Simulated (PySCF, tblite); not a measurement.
**C5H10OSeSi2: geometry, infrared bands and NMR shifts**

Wanted: the infrared bands and NMR shifts of C5H10OSeSi2 (`C#C[SiH2][Se][Si@@H](O)CC=C`), by calculation.

Programs: tblite 0.8.0 and PySCF 2.14.0, with density-fitted response routines of our own. Each step states its level of theory. These are calculated values for one molecule in the gas phase, unless marked as measured. Atoms are numbered from 0 throughout.

## 1. The starting structure

19 atoms, charge 0, multiplicity 1; geometry from: force field or distance geometry start.

Bonds of the start (Å): C0–C1 1.20, C1–Si2 1.82, Si2–Se3 2.29, Se3–Si4 2.27, Si4–O5 1.72, Si4–C6 1.88, C6–C7 1.50, C7–C8 1.34, C0–H9 1.06, Si2–H10 1.47, Si2–H11 1.46, Si4–H12 1.47, O5–H13 0.99, C6–H14 1.11, C6–H15 1.10, C7–H16 1.08, C8–H17 1.09, C8–H18 1.08.

## 2. Geometry optimisation with GFN2-xTB

What the job is given:

```
{"job": {"kind": "relax", "xc": "GFN2-xTB", "basis": "xTB"}, "charge": 0, "multiplicity": 1}
C      1.995000     1.008500     2.632900
C      2.005500    -0.009500     1.991700
Si     2.051100    -1.560900     1.049400
Se    -0.095900    -2.213000     0.585300
Si    -0.233500    -0.842300    -1.216200
O     -1.678500    -1.190200    -2.090300
C     -0.243800     0.962400    -0.697400
C     -1.243200     1.204200     0.399900
C     -2.558200     1.214700     0.152900
H      1.959800     1.911300     3.192700
H      2.789300    -1.357600    -0.204100
H      2.703900    -2.600400     1.845600
H      0.915100    -1.071800    -2.096800
H     -1.566800    -2.132900    -2.375700
H      0.764200     1.225900    -0.318000
H     -0.466300     1.606400    -1.557800
H     -0.894900     1.401400     1.406300
H     -3.263700     1.404300     0.958900
H     -2.949000     1.048700    -0.842600
```

The run is started by

```
$ OMP_NUM_THREADS=1 python probes_run.py task.json out
```

One launch serves the whole session: the jobs run in the order shown.

Standard output:

```text
step      E/eV     max force
  0    -720.53160    2.790
  1    -720.71561    1.431
  2    -720.74201    2.028
  3    -720.76794    1.468
  4    -720.78225    0.788
  5    -720.79651    0.330
  6    -720.80977    0.280
  7    -720.81872    0.305
  8    -720.82566    0.217
  9    -720.83190    0.239
 10    -720.83732    0.228
 11    -720.84258    0.203
 12    -720.84711    0.156
 13    -720.85160    0.174
 14    -720.85560    0.220
 15    -720.85983    0.212
 16    -720.86511    0.178
 17    -720.87097    0.198
 18    -720.87534    0.143
 19    -720.87843    0.170
 20    -720.88138    0.154
 21    -720.88469    0.144
 22    -720.88759    0.262
 23    -720.89070    0.159
 24    -720.89314    0.127
 25    -720.89581    0.140
 26    -720.89878    0.125
 27    -720.90202    0.129
 28    -720.90475    0.168
 29    -720.90712    0.178
 30    -720.90929    0.142
 31    -720.91162    0.114
 32    -720.91368    0.112
 33    -720.91433    0.365
 34    -720.91686    0.145
 35    -720.91854    0.128
 36    -720.92049    0.151
 37    -720.92215    0.122
 38    -720.92398    0.111
 39    -720.92577    0.102
 40    -720.92749    0.081
 41    -720.92879    0.072
 42    -720.92968    0.080
 43    -720.93034    0.064
 44    -720.93088    0.054
 45    -720.93136    0.059
 46    -720.93183    0.060
 47    -720.93229    0.058
 48    -720.93275    0.069
 49    -720.93322    0.065
 50    -720.93366    0.054
 51    -720.93402    0.054
 52    -720.93431    0.037
 53    -720.93454    0.037
 54    -720.93476    0.044
 55    -720.93502    0.051
 56    -720.93551    0.056
 57    -720.93619    0.072
 58    -720.93698    0.065
 59    -720.93754    0.039
 60    -720.93788    0.049
 61    -720.93825    0.059
 62    -720.93885    0.076
 63    -720.93964    0.078
 64    -720.94043    0.073
 65    -720.94106    0.074
 66    -720.94160    0.064
 67    -720.94219    0.071
 68    -720.94283    0.059
 69    -720.94327    0.071
 70    -720.94374    0.071
 71    -720.94414    0.063
 72    -720.94539    0.053
 73    -720.94610    0.053
 74    -720.94719    0.078
 75    -720.94781    0.073
 76    -720.94826    0.067
 77    -720.94883    0.054
 78    -720.94958    0.087
 79    -720.95008    0.119
 80    -720.95056    0.078
 81    -720.95092    0.038
 82    -720.95119    0.048
 83    -720.95144    0.051
 84    -720.95169    0.072
 85    -720.95188    0.035
 86    -720.95203    0.023
 87    -720.95217    0.033
 88    -720.95233    0.043
 89    -720.95245    0.028
 90    -720.95255    0.020
 91    -720.95264    0.023
 92    -720.95274    0.031
 93    -720.95286    0.032
 94    -720.95296    0.025
 95    -720.95305    0.030
 96    -720.95315    0.026
 97    -720.95327    0.025
 98    -720.95338    0.031
 99    -720.95347    0.038
100    -720.95356    0.041
101    -720.95364    0.027
102    -720.95370    0.018
103    -720.95373    0.016
104    -720.95375    0.016
105    -720.95376    0.013
106    -720.95379    0.011
107    -720.95381    0.046
108    -720.95384    0.025
109    -720.95386    0.016
110    -720.95389    0.011
111    -720.95390    0.016
112    -720.95394    0.016
113    -720.95396    0.013
114    -720.95398    0.014
115    -720.95400    0.012
116    -720.95402    0.013
117    -720.95405    0.012
118    -720.95408    0.012
119    -720.95410    0.014
120    -720.95411    0.013
121    -720.95413    0.012
122    -720.95414    0.010
```

Step by step: (not every step is listed)

```
step  energy from step 0 (eV)  largest force (eV/Å)
   0                   0.0000                2.7902
   1                  -0.1840                1.4313
   2                  -0.2104                2.0279
   3                  -0.2363                1.4679
   4                  -0.2506                0.7877
   5                  -0.2649                0.3299
   6                  -0.2782                0.2798
   7                  -0.2871                0.3046
   8                  -0.2941                0.2175
  18                  -0.3437                0.1426
  28                  -0.3732                0.1685
  38                  -0.3924                0.1111
  48                  -0.4012                0.0687
  58                  -0.4054                0.0650
  68                  -0.4112                0.0588
  78                  -0.4180                0.0868
  88                  -0.4207                0.0427
  98                  -0.4218                0.0307
 108                  -0.4222                0.0254
 117                  -0.4225                0.0119
 118                  -0.4225                0.0115
 119                  -0.4225                0.0145
 120                  -0.4225                0.0135
 121                  -0.4225                0.0118
 122                  -0.4225                0.0099
```

Close pairs (by a distance rule), those that changed most:

```
   bond  before (Å)  after (Å)  change (Å)
 Si4–O5       1.724      1.615      -0.109
 O5–H13       0.991      0.954      -0.037
 C1–Si2       1.816      1.849      +0.033
Se3–Si4       2.268      2.299      +0.031
 Si4–C6       1.878      1.904      +0.026
 C6–H14       1.109      1.090      -0.018
  C7–C8       1.338      1.320      -0.018
  C6–C7       1.504      1.489      -0.015
```

The next job starts from the end point, and lists it.

## 3. Infrared spectrum with GFN2-xTB

What the job is given:

```
{"job": {"kind": "ir", "xc": "GFN2-xTB", "basis": "xTB"}, "charge": 0, "multiplicity": 1}
C      1.744656     1.091893     2.494260
C      1.970639     0.029793     1.976826
Si     2.225536    -1.609605     1.160231
Se     0.246287    -2.373040     0.277718
Si    -0.130295    -0.857647    -1.410112
O     -1.535017    -1.251346    -2.103463
C     -0.304524     0.923980    -0.762295
C     -1.263602     0.985931     0.374537
C     -2.487158     1.475442     0.294874
H      1.557968     2.022818     2.948748
H      3.174485    -1.439926     0.059542
H      2.598916    -2.618255     2.145102
H      0.973017    -1.002130    -2.361294
H     -1.879280    -2.141080    -2.074414
H      0.673802     1.283061    -0.441728
H     -0.648314     1.552272    -1.581865
H     -0.902031     0.562674     1.303809
H     -3.155958     1.480323     1.138422
H     -2.868931     1.894092    -0.622333
```

Standard output:

```text
mode    cm-1     km/mol
  1      18.6      0.39
  2      42.1      0.54
  3      49.3      0.12
  4      64.3      0.62
  5      75.5      0.35
  6      88.1      1.12
  7     117.5      0.10
  8     156.7     52.03
  9     188.5      4.47
 10     205.9      3.06
 11     225.1     67.42
 12     265.0      6.22
 13     301.8      5.19
 14     341.1     78.04
 15     356.6     57.05
 16     409.4      4.45
 17     458.0     78.79
 18     572.0      3.55
 19     597.3     13.21
 20     639.8    173.59
 21     651.3     59.66
 22     656.3    110.17
 23     679.9     12.71
 24     687.1     44.62
 25     701.8    559.93
 26     731.6    229.51
 27     754.8     50.93
 28     778.7     67.59
 29     810.1    385.87
 30     886.2     13.48
 31     929.5    168.12
 32     955.4     20.93
 33    1022.2      9.07
 34    1056.6     34.55
 35    1182.3     21.71
 36    1209.9     18.15
 37    1297.0      3.40
 38    1410.5      7.08
 39    1453.7      2.57
 40    1712.5     25.48
 41    2201.3     38.12
 42    2229.8    127.74
 43    2248.4    399.73
 44    2292.7    219.19
 45    2978.4     33.47
 46    3005.7     21.65
 47    3046.4     41.18
 48    3096.4     26.30
 49    3124.8     44.17
 50    3353.4      0.01
 51    3643.9     35.10
```

The strongest bands and the atoms that carry them (share of the mass-weighted mode):

```
cm⁻¹  km/mol                                  atoms
 640   173.6                               H12 84 %
 702   559.9  H11 24 %, H10 21 %, Si2 21 %, H9 17 %
 732   229.5           H10 43 %, H11 40 %, Si2 13 %
 810   385.9            H13 37 %, H15 15 %, C6 14 %
 930   168.1                      O5 49 %, Si4 40 %
2230   127.7                               H12 87 %
2248   399.7                               H10 87 %
2293   219.2                               H11 97 %
```

## 4. Nuclear shieldings: PBE0/pcSseg-1

The job, as its differences from that of step 3:

```diff
@@ -1,2 +1,2 @@
-{"job": {"kind": "ir", "xc": "GFN2-xTB", "basis": "xTB"}, "charge": 0, "multiplicity": 1}
+{"job": {"kind": "nmr", "xc": "PBE0", "basis": "pcSseg-1"}, "charge": 0, "multiplicity": 1}
 C      1.744656     1.091893     2.494260
```

Level: GIAO PBE0/pcSseg-1 NMR shielding, non-relativistic, gas phase.

Standard output:

```text
coarse grid: 75960 points
cycle   1  E = -3251.0230338728  dE = -1.839e-02  |g| = 1.043e+00  |ddm| = 4.217e+00
cycle   2  E = -3250.8852410823  dE =  1.378e-01  |g| = 1.234e+00  |ddm| = 1.743e+00
cycle   3  E = -3251.1614005297  dE = -2.762e-01  |g| = 2.569e-01  |ddm| = 1.264e+00
cycle   4  E = -3251.1724825283  dE = -1.108e-02  |g| = 5.484e-02  |ddm| = 2.233e-01
cycle   5  E = -3251.1731274755  dE = -6.449e-04  |g| = 1.804e-02  |ddm| = 6.763e-02
cycle   6  E = -3251.1731957185  dE = -6.824e-05  |g| = 6.831e-03  |ddm| = 1.933e-02
cycle   7  E = -3251.1732063967  dE = -1.068e-05  |g| = 2.571e-03  |ddm| = 6.676e-03
cycle   8  E = -3251.1732078034  dE = -1.407e-06  |g| = 9.452e-04  |ddm| = 2.227e-03
final grid: 157896 points
cycle   9  E = -3251.1732338462  dE =  6.363e-07  |g| = 1.925e-03  |ddm| = 3.364e-03
cycle  10  E = -3251.1732304729  dE =  3.373e-06  |g| = 4.094e-03  |ddm| = 4.129e-03
cycle  11  E = -3251.1732347767  dE = -4.304e-06  |g| = 3.277e-04  |ddm| = 2.810e-03
cycle  12  E = -3251.1732348046  dE = -2.783e-08  |g| = 3.034e-05  |ddm| = 2.586e-04
cycle  13  E = -3251.1732348048  dE = -2.292e-10  |g| = 5.747e-06  |ddm| = 3.398e-05
converged SCF energy = -3251.1732348048

GIAO shielding tensors (ppm)
atom      isotropic    diamagn.    paramagn.     s11        s22        s33       span
  0 C       79.426     260.691    -181.265     -3.406      2.552    239.131    242.537
  1 C       99.443     263.025    -163.582     -0.544     10.424    288.450    288.994
  2 Si     412.247     879.755    -467.509    369.664    419.742    447.334     77.671
  3 Se    2250.974    3007.585    -756.611   2058.284   2241.978   2452.659    394.375
  4 Si     346.840     879.671    -532.830    302.694    353.710    384.118     81.424
  5 O      297.292     387.105     -89.813    258.219    300.533    333.123     74.904
  6 C      155.825     257.189    -101.364    144.074    153.887    169.515     25.440
  7 C       45.507     259.312    -213.805    -77.093     48.826    164.787    241.879
  8 C       65.324     253.910    -188.586    -46.867     86.449    156.391    203.259
  9 H       29.531      33.200      -3.669     24.053     25.390     39.150     15.097
 10 H       26.501      28.294      -1.793     22.057     24.708     32.737     10.680
 11 H       26.660      26.659       0.001     21.838     24.795     33.347     11.508
 12 H       25.657      29.762      -4.105     21.705     23.878     31.388      9.683
 13 H       30.019      31.149      -1.130     21.046     26.523     42.489     21.442
 14 H       29.614      35.449      -5.835     25.773     29.001     34.068      8.294
 15 H       29.681      33.139      -3.458     26.362     27.799     34.882      8.520
 16 H       25.005      36.510     -11.505     21.192     24.155     29.669      8.477
 17 H       26.356      30.847      -4.491     22.822     25.102     31.146      8.323
 18 H       26.321      31.672      -5.351     22.442     25.323     31.197      8.755
```

It took 46 s on 1 thread of Intel Xeon 6975P-C, shared host; peak memory 1.1 GiB.

The references, computed at this level on geometries of the same kind, shield at (ppm): ¹H TMS 31.72, ¹³C TMS 186.9, ²⁹Si TMS 349.2, ¹⁷O H2O 336.1, ⁷⁷Se Me2Se 1758. Their shielding less the atom's gives the shift. The references are single molecules in the gas phase, so shifts against H2O, NH3, PH3, H3PO4 or CFCl3 are not on the usual liquid scales and can be off by tens of ppm.

```
atoms                                  environment  σ (ppm)  δ (ppm)
   C7                                    alkene CH     45.5    141.4
   C8                         terminal =CH2 carbon     65.3    121.6
   C0                       terminal alkyne carbon     79.4    107.5
   C1                                alkyne carbon     99.4     87.5
   C6                 allylic sp3 CH2 bonded to Si    155.8     31.1
  H16                     hydrogen on an alkene CH    25.01     6.71
  H12     hydrogen on a silicon bonded to C, O, Se    25.66     6.06
  H18           hydrogen on a terminal =CH2 carbon    26.32     5.40
  H17           hydrogen on a terminal =CH2 carbon    26.36     5.36
  H10        hydrogen on a silicon bonded to C, Se    26.50     5.22
  H11        hydrogen on a silicon bonded to C, Se    26.66     5.06
   H9         hydrogen on a terminal alkyne carbon    29.53     2.19
  H14  hydrogen on an allylic sp3 CH2 bonded to Si    29.61     2.10
  H15  hydrogen on an allylic sp3 CH2 bonded to Si    29.68     2.04
  H13           hydrogen on an oxygen bonded to Si    30.02     1.70
  Si4                silicon bonded to C, O, Se, H    346.8      2.3
  Si2                 silicon bonded to C, Se, 2 H    412.2    -63.1
  Se3                      selenium bonded to 2 Si     2251     -493
   O5                       oxygen bonded to Si, H    297.3     38.8
```

Charges from the same density, by scheme (e):

```
atoms  Mulliken    IAO  Hirshfeld  ESP fit
   C0     -0.17  -0.18      -0.06    -0.38
   C1     -0.19  -0.34      -0.15    -0.04
  Si2      0.68   0.66       0.32     0.21
  Se3     -0.67  -0.39      -0.15    -0.32
  Si4      0.99   1.05       0.38     0.55
   O5     -0.54  -0.78      -0.30    -0.63
   C6     -0.50  -0.56      -0.16    -0.17
   C7     -0.26  -0.12      -0.05    -0.03
   C8     -0.14  -0.33      -0.11    -0.57
```

Mayer bond orders: C0–C1 2.54, C1–Si2 0.91, Si2–Se3 0.95, Se3–Si4 0.86, Si4–O5 1.06, Si4–C6 0.87, C6–C7 1.04, C7–C8 1.98.

## 5. What came out

| quantity | value |
| --- | --- |
| strongest single infrared mode (GFN2-xTB) | 702 cm⁻¹, 560 km/mol |
| zero-point energy (GFN2-xTB) | 80.0 kcal/mol |
| ¹³C shifts against TMS (PBE0/pcSseg-1) | 141.4, 121.6, 107.5, 87.5, 31.1 ppm |
| ¹H shifts against TMS (PBE0/pcSseg-1) | 6.71, 6.06, 5.40, 5.36, 5.22, 5.06, 2.19, 2.10, 2.04, 1.70 ppm |
| ²⁹Si shifts against TMS (PBE0/pcSseg-1) | 2.3, -63.1 ppm |
| ⁷⁷Se shifts against Me2Se (PBE0/pcSseg-1) | -493 ppm |
| ¹⁷O shifts against H2O (PBE0/pcSseg-1) | 38.8 ppm |

Relaxing lowered the energy by 0.423 eV in 122 steps; the close pair that moved most is Si4–O5, from 1.724 to 1.615 Å. No mode is imaginary among the 51: a minimum at this level. The strongest single mode, at 702 cm⁻¹, has its largest shares on H11, H10, Si2 and H9 (the list is cut at 4 atoms). Unscaled tight-binding wavenumbers are off by several per cent, some by more. Its intensities can rank the bands wrongly. The most deshielded carbon is C7 (alkene CH), at 141.4 ppm: as expected for a trigonal carbon in a double bond. The most deshielded hydrogen is H16 (hydrogen on an alkene CH), at 6.71 ppm: attached to an sp2 carbon and in the plane of the double bond. At PBE0/pcSseg-1: The widest tensor belongs to Se3: span 394 ppm, with a paramagnetic part of -757 ppm. Spin-orbit coupling is left out, which matters for shieldings and couplings at and beside the heavy atoms.
